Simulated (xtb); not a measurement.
**C2H10Al2O2 ((H2Al-mu-OMe)2) at GFN2-xTB**

Aim: a structure relaxation of C2H10Al2O2 ((H2Al-mu-OMe)2). 

Program for the calculation: xtb 6.7.1.

1 further run of the same task is left out (set aside as unsound or not needed).

**1. The system as given**

C2H10Al2O2: 16 atoms, total charge 0, spin state singlet. All atoms were displaced at random from a relaxed shape. The run starts from this shape.

Bond lengths: Al1–O4 1.800 Å, O4–C5 1.329 Å, O4–Al6 1.818 Å, Al1–O9 1.928 Å, Al6–O9 1.722 Å, O9–C10 1.392 Å, Al1–H2 1.563 Å, Al1–H3 1.651 Å, Al6–H7 1.571 Å, Al6–H8 1.556 Å, C5–H11 1.126 Å, C5–H12 1.082 Å, C5–H13 1.063 Å, C10–H14 1.088 Å, C10–H15 1.250 Å, C10–H16 1.041 Å. Some angles: Al1–O4–C5 130.1°, Al1–O4–Al6 91.7°, C5–O4–Al6 138.1°, O4–Al1–O9 85.9°, O4–Al6–O9 91.8°, Al1–O9–Al6 90.4°, Al1–O9–C10 123.2°, Al6–O9–C10 146.3°, H2–Al1–O4 120.6°, H2–Al1–O9 112.4°.

**2. A structure relaxation at GFN2-xTB**

The input, xcontrol:

```
$opt
   hessian=old
$end
```

The input, start.xyz:

```xyz
16
(H2Al-mu-OMe)2
Al    -0.501050     1.078820     0.437780
H     -1.972650     1.302620     0.914740
H      0.669560     2.217630     0.677340
O     -0.159650     0.444060    -1.211320
C     -0.386820     0.988210    -2.402050
Al     0.429720    -1.138090    -0.538230
H      1.953000    -1.310280    -0.881270
H     -0.537850    -2.325050    -0.815270
O      0.234440    -0.583430     1.080660
C      0.370100    -0.884810     2.432550
H     -0.792450     2.027240    -2.249360
H     -1.212280     0.460110    -2.860240
H      0.503870     0.903110    -2.975890
H      1.408530    -0.979240     2.743570
H     -0.070720    -2.051010     2.523600
H     -0.126170    -0.266310     3.107490
```

Command:

```bash
$ xtb start.xyz -o normal --gfn 2 -I xcontrol > start.out
```

Log:

```text
* xtb version 6.7.1
[...]
          :  # basis functions                  46          :
[...]
          :  # electrons                        36          :
[...]
          :  Hamiltonian                  GFN2-xTB          :
[...]
          :  net charge                          0          :
          :  unpaired electrons                  0          :
[...]
   *** convergence criteria satisfied after 13 iterations ***
[...]
   *** GEOMETRY OPTIMIZATION CONVERGED AFTER 15 ITERATIONS ***
[...]
   *** convergence criteria satisfied after 3 iterations ***
[...]
         ::                     SUMMARY                     ::
         :::::::::::::::::::::::::::::::::::::::::::::::::::::
         :: total energy             -19.846453522814 Eh    ::
         :: gradient norm              0.000909641235 Eh/a0 ::
         :: HOMO-LUMO gap              5.897947781223 eV    ::
         ::.................................................::
         :: SCC energy               -20.004536718143 Eh    ::
         :: -> isotropic ES            0.086749180971 Eh    ::
         :: -> anisotropic ES          0.013121916990 Eh    ::
         :: -> anisotropic XC         -0.003653647173 Eh    ::
         :: -> dispersion             -0.011137704295 Eh    ::
         :: repulsion energy           0.158083195329 Eh    ::
         :: add. restraining           0.000000000000 Eh    ::
         :: total charge              -0.000000000000 e     ::
         :::::::::::::::::::::::::::::::::::::::::::::::::::::
[...]
        18        2.0000           -0.3841469             -10.4532 (HOMO)
        19                         -0.1674013              -4.5552 (LUMO)
[...]
     #   Z          covCN         q      C6AA      α(0)
     1  13 Al       4.078     0.439    91.816    19.526
     2   1 H        0.882    -0.184     9.689     4.872
     3   1 H        0.882    -0.183     9.675     4.869
     4   8 O        2.305    -0.286    18.706     5.841
     5   6 C        3.665     0.039    20.176     6.442
     6  13 Al       4.058     0.440    91.805    19.525
     7   1 H        0.882    -0.183     9.674     4.869
     8   1 H        0.882    -0.184     9.696     4.874
     9   8 O        2.305    -0.285    18.703     5.841
    10   6 C        3.665     0.039    20.173     6.442
    11   1 H        0.924     0.054     2.268     2.355
    12   1 H        0.924     0.060     2.204     2.322
    13   1 H        0.924     0.060     2.195     2.317
    14   1 H        0.924     0.059     2.206     2.323
[...]
     #   Z sym  total        # sym  WBO       # sym  WBO       # sym  WBO
 ---------------------------------------------------------------------------
     1  13 Al   3.379 --     3 H    0.874     2 H    0.873     9 O    0.734
                             4 O    0.731     6 Al   0.104
     2   1 H    0.966 --     1 Al   0.873
     3   1 H    0.966 --     1 Al   0.874
     4   8 O    2.517 --     5 C    0.952     6 Al   0.737     1 Al   0.731
     5   6 C    3.935 --    12 H    0.982    13 H    0.981    11 H    0.980
                             4 O    0.952
     6  13 Al   3.379 --     7 H    0.873     8 H    0.873     4 O    0.737
                             9 O    0.734     1 Al   0.104
     7   1 H    0.966 --     6 Al   0.873
     8   1 H    0.966 --     6 Al   0.873
     9   8 O    2.517 --    10 C    0.953     6 Al   0.734     1 Al   0.734
    10   6 C    3.936 --    14 H    0.982    15 H    0.981    16 H    0.980
[...]
molecular dipole:
                 x           y           z       tot (Debye)
 q only:       -0.013       0.020       0.009
   full:       -0.011       0.016       0.007       0.054
molecular quadrupole (traceless):
[...]
          | TOTAL ENERGY              -19.846453522814 Eh   |
          | GRADIENT NORM               0.000909641235 Eh/α |
          | HOMO-LUMO GAP               5.897947781223 eV   |
           -------------------------------------------------
[...]
```

Standard error:

```text
normal termination of xtb
```

It also wrote xtbopt.xyz:

```text
16
 energy: -19.846453522814 gnorm: 0.000909641235 xtb: 6.7.1
Al          -0.44734583516048        1.14676047185889        0.53051903815516
H           -1.94847101275210        1.26123635866560        0.87072258719772
H            0.57588149702369        2.27923874081764        0.76080973858173
O           -0.19768247269029        0.40408160702064       -1.13188325782259
C           -0.41723080745450        0.97738808278093       -2.41078285757173
Al           0.45495486325016       -1.21347640249547       -0.55856017293714
H            1.95787543260810       -1.32349469976957       -0.89208470783683
H           -0.57843053117937       -2.33699304976651       -0.78889213543334
O            0.20651496953114       -0.47155361788764        1.10351106808827
C            0.37488129703125       -0.96160162563898        2.42330834739839
H           -0.68137402625005        2.03089694680249       -2.29273229116084
H           -1.23077186177342        0.45813239712510       -2.91937332369206
H            0.48808918715417        0.89714598525427       -3.01370392254867
H            1.43530195949459       -1.00011343119912        2.67749663226641
H           -0.04493342532368       -1.96534237376465        2.50231718344306
H           -0.13767923350920       -0.29872538980361        3.12342807387244
```

It took 0.23 s on 1 thread of Intel Xeon at 2.70GHz, shared host.

Steps, from the record of the run:

| step | energy from the first frame kept (eV) |
| --- | --- |
| 0 | 0.0000 |
| 1 | -0.7156 |
| 2 | -0.8547 |
| 3 | -0.8865 |
| 4 | -0.8978 |
| 5 | -0.9049 |
| 6 | -0.9067 |
| 7 | -0.9078 |
| 8 | -0.9085 |
| 9 | -0.9090 |
| 10 | -0.9094 |
| 11 | -0.9097 |
| 12 | -0.9098 |
| 13 | -0.9100 |
| 14 | -0.9100 |

After the run. Bond lengths: Al1–O4 1.838 Å, O4–C5 1.419 Å, O4–Al6 1.836 Å, Al1–O9 1.837 Å, Al6–O9 1.837 Å, O9–C10 1.418 Å, Al1–H2 1.543 Å, Al1–H3 1.544 Å, Al6–H7 1.543 Å, Al6–H8 1.544 Å, C5–H11 1.093 Å, C5–H12 1.091 Å, C5–H13 1.091 Å, C10–H14 1.091 Å, C10–H15 1.091 Å, C10–H16 1.092 Å. Some angles: Al1–O4–C5 129.1°, Al1–O4–Al6 97.0°, C5–O4–Al6 133.8°, O4–Al1–O9 83.0°, O4–Al6–O9 83.0°, Al1–O9–Al6 97.0°, Al1–O9–C10 129.6°, Al6–O9–C10 133.4°, H2–Al1–O4 111.2°, H2–Al1–O9 110.0°.

**3. Results**

Level: GFN2-xTB.

| quantity | value |
| --- | --- |
| total energy at the end | -19.84645 Eh |
| dipole moment | 0.05 D |
| HOMO energy | -10.45 eV |
| LUMO energy | -4.56 eV |
| HOMO–LUMO gap | 5.90 eV |
| dispersion energy | -29.24 kJ/mol |
| mean polarisability (D4 model) | 97.1 bohr³ |

At the final geometry: Bond lengths: Al1–O4 1.838 Å, O4–C5 1.419 Å, O4–Al6 1.836 Å, Al1–O9 1.837 Å, Al6–O9 1.837 Å, O9–C10 1.418 Å, Al1–H2 1.543 Å, Al1–H3 1.544 Å, Al6–H7 1.543 Å, Al6–H8 1.544 Å, C5–H11 1.093 Å, C5–H12 1.091 Å, C5–H13 1.091 Å, C10–H14 1.091 Å, C10–H15 1.091 Å, C10–H16 1.092 Å. Some angles: Al1–O4–C5 129.1°, Al1–O4–Al6 97.0°, C5–O4–Al6 133.8°, O4–Al1–O9 83.0°, O4–Al6–O9 83.0°, Al1–O9–Al6 97.0°, Al1–O9–C10 129.6°, Al6–O9–C10 133.4°, H2–Al1–O4 111.2°, H2–Al1–O9 110.0°. The optimisation took 15 steps and changed the energy by -0.910 eV.
